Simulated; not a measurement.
This script for the Python package of the program (0.2.0) starts 8 runs on CH6AlNO, SMILES [CH3][Al]([NH2])[OH]. What input does the engine get in each?

`ch6alno_scan.py`
```python
# -*- coding: utf-8 -*-
'''Stretching a bond of CH6AlNO, the rest held rigid.'''

import dft as az
from ase import Atoms
import numpy as np


def main():
    atoms = Atoms(['C', 'Al', 'N', 'O', 'H', 'H', 'H', 'H', 'H', 'H'], positions=[
        [-1.1379, 0.9796, -0.0504],
        [0.4721, -0.0723, -0.1203],
        [0.4437, -1.8419, 0.5755],
        [2.0799, 0.6363, -0.8581],
        [-1.482, 1.2905, -1.113],
        [-1.0015, 1.9624, 0.5247],
        [-1.9715, 0.4399, 0.4183],
        [-0.4338, -1.9907, 0.9871],
        [1.1568, -1.8331, 1.4272],
        [1.9571, 0.378, -1.788],
    ])
    system = az.Crystal.molecule_from_ase(atoms)

    symbols = [site.symbol for site in system.cartesian_sites]
    start = np.array([site.position_ang for site in system.cartesian_sites])
    axis = (start[9] - start[3]) / np.linalg.norm(start[9] - start[3])
    moving = [9]
    lengths, energies = [0.83, 0.9, 0.97, 1.07, 1.22, 1.46, 1.75, 2.14], []
    for length in lengths:
        xyz = start.copy()
        xyz[moving] += (length - np.linalg.norm(start[9] - start[3])) * axis
        point = az.Crystal.molecule()
        for symbol, place in zip(symbols, xyz):
            point = point.atom(symbol, place.tolist())
        calc = point.calculation().basis(gaussian='def2-SVP').functional('cam_b3lyp')
        summary = calc.run().report
        energies.append(summary['free_energy_ev'])
        print(f'r = {length:6.3f} A  E = {energies[-1]:.5f} eV  <S^2> = {abs(summary["mean_field"]["state"]["spin_squared"]):.3f}')

    print('energy above the lowest point (eV):', [round(e - min(energies), 3) for e in energies])


if __name__ == '__main__':
    main()
```

Run 1:
```yaml
crystal:
  periodic: [false, false, false]
  atoms:
    - { symbol: C, position_ang: [-1.1379, 0.9796, -0.0504] }
    - { symbol: Al, position_ang: [0.4721, -0.0723, -0.1203] }
    - { symbol: "N", position_ang: [0.4437, -1.8419, 0.5755] }
    - { symbol: O, position_ang: [2.0799, 0.6363, -0.8581] }
    - { symbol: H, position_ang: [-1.482, 1.2905, -1.113] }
    - { symbol: H, position_ang: [-1.0015, 1.9624, 0.5247] }
    - { symbol: H, position_ang: [-1.9715, 0.4399, 0.4183] }
    - { symbol: H, position_ang: [-0.4338, -1.9907, 0.9871] }
    - { symbol: H, position_ang: [1.1568, -1.8331, 1.4272] }
    - { symbol: H, position_ang: [1.9751357213009757, 0.4159367004237947, -1.6514249410604465] }
basis:
  gaussian:
    orbitals: def2-SVP
hamiltonian:
  xc: cam_b3lyp
```

Run 2, against run 1:
```diff
-    - { symbol: H, position_ang: [1.9751357213009757, 0.4159367004237947, -1.6514249410604465] }
+    - { symbol: H, position_ang: [1.9663001797239494, 0.3973518438330304, -1.718331863800484] }
```

Run 3, against run 1:
```diff
-    - { symbol: H, position_ang: [1.9751357213009757, 0.4159367004237947, -1.6514249410604465] }
+    - { symbol: H, position_ang: [1.9574646381469234, 0.3787669872422661, -1.7852387865405217] }
```

Run 4, against run 1:
```diff
-    - { symbol: H, position_ang: [1.9751357213009757, 0.4159367004237947, -1.6514249410604465] }
+    - { symbol: H, position_ang: [1.9448424358940288, 0.35221719211260283, -1.8808201047405755] }
```

Run 5, against run 1:
```diff
-    - { symbol: H, position_ang: [1.9751357213009757, 0.4159367004237947, -1.6514249410604465] }
+    - { symbol: H, position_ang: [1.925909132514687, 0.3123924994181079, -2.0241920820406563] }
```

Run 6, against run 1:
```diff
-    - { symbol: H, position_ang: [1.9751357213009757, 0.4159367004237947, -1.6514249410604465] }
+    - { symbol: H, position_ang: [1.8956158471077402, 0.24867299110691604, -2.253587245720785] }
```

Run 7, against run 1:
```diff
-    - { symbol: H, position_ang: [1.9751357213009757, 0.4159367004237947, -1.6514249410604465] }
+    - { symbol: H, position_ang: [1.8590114605743464, 0.1716785852308925, -2.5307730685009413] }
```

Run 8, against run 1:
```diff
-    - { symbol: H, position_ang: [1.9751357213009757, 0.4159367004237947, -1.6514249410604465] }
+    - { symbol: H, position_ang: [1.8097848717880578, 0.06813438422520568, -2.903540209481151] }
```

```console
$ python ch6alno_scan.py
r =  0.830 A  E = -11262.03703 eV  <S^2> = 0.000
r =  0.900 A  E = -11262.58787 eV  <S^2> = 0.000
r =  0.970 A  E = -11262.73293 eV  <S^2> = 0.000
r =  1.070 A  E = -11262.52863 eV  <S^2> = 0.000
r =  1.220 A  E = -11261.78986 eV  <S^2> = 0.000
r =  1.460 A  E = -11260.34257 eV  <S^2> = 0.000
r =  1.750 A  E = -11258.76403 eV  <S^2> = 0.000
r =  2.140 A  E = -11257.15227 eV  <S^2> = 0.000
energy above the lowest point (eV): [0.696, 0.145, 0.0, 0.204, 0.943, 2.39, 3.969, 5.581]
```

Reading the output:
- Total energies depend on the basis set; only differences at equal settings carry meaning.
- The rest of the molecule is held rigid at a force-field or estimated start geometry, and the basis set is modest; single-reference methods fail as a bond breaks.
- The orbitals are restricted, so S² is zero by construction.
- Toward dissociation an unrestricted state can lie under the restricted one, by tenths of an eV for polar bonds under a functional and by 1 to 2 eV or more for others.
- Hardware and time: 13 s on 1 thread of Intel(R) Xeon(R) 6975P-C (Granite Rapids) (shared host), peak memory 0.27 GiB.

(A comment or docstring line of the script was reworded after the run, the code is as it ran; lines on the test bed's own set-up are left out of the output.)
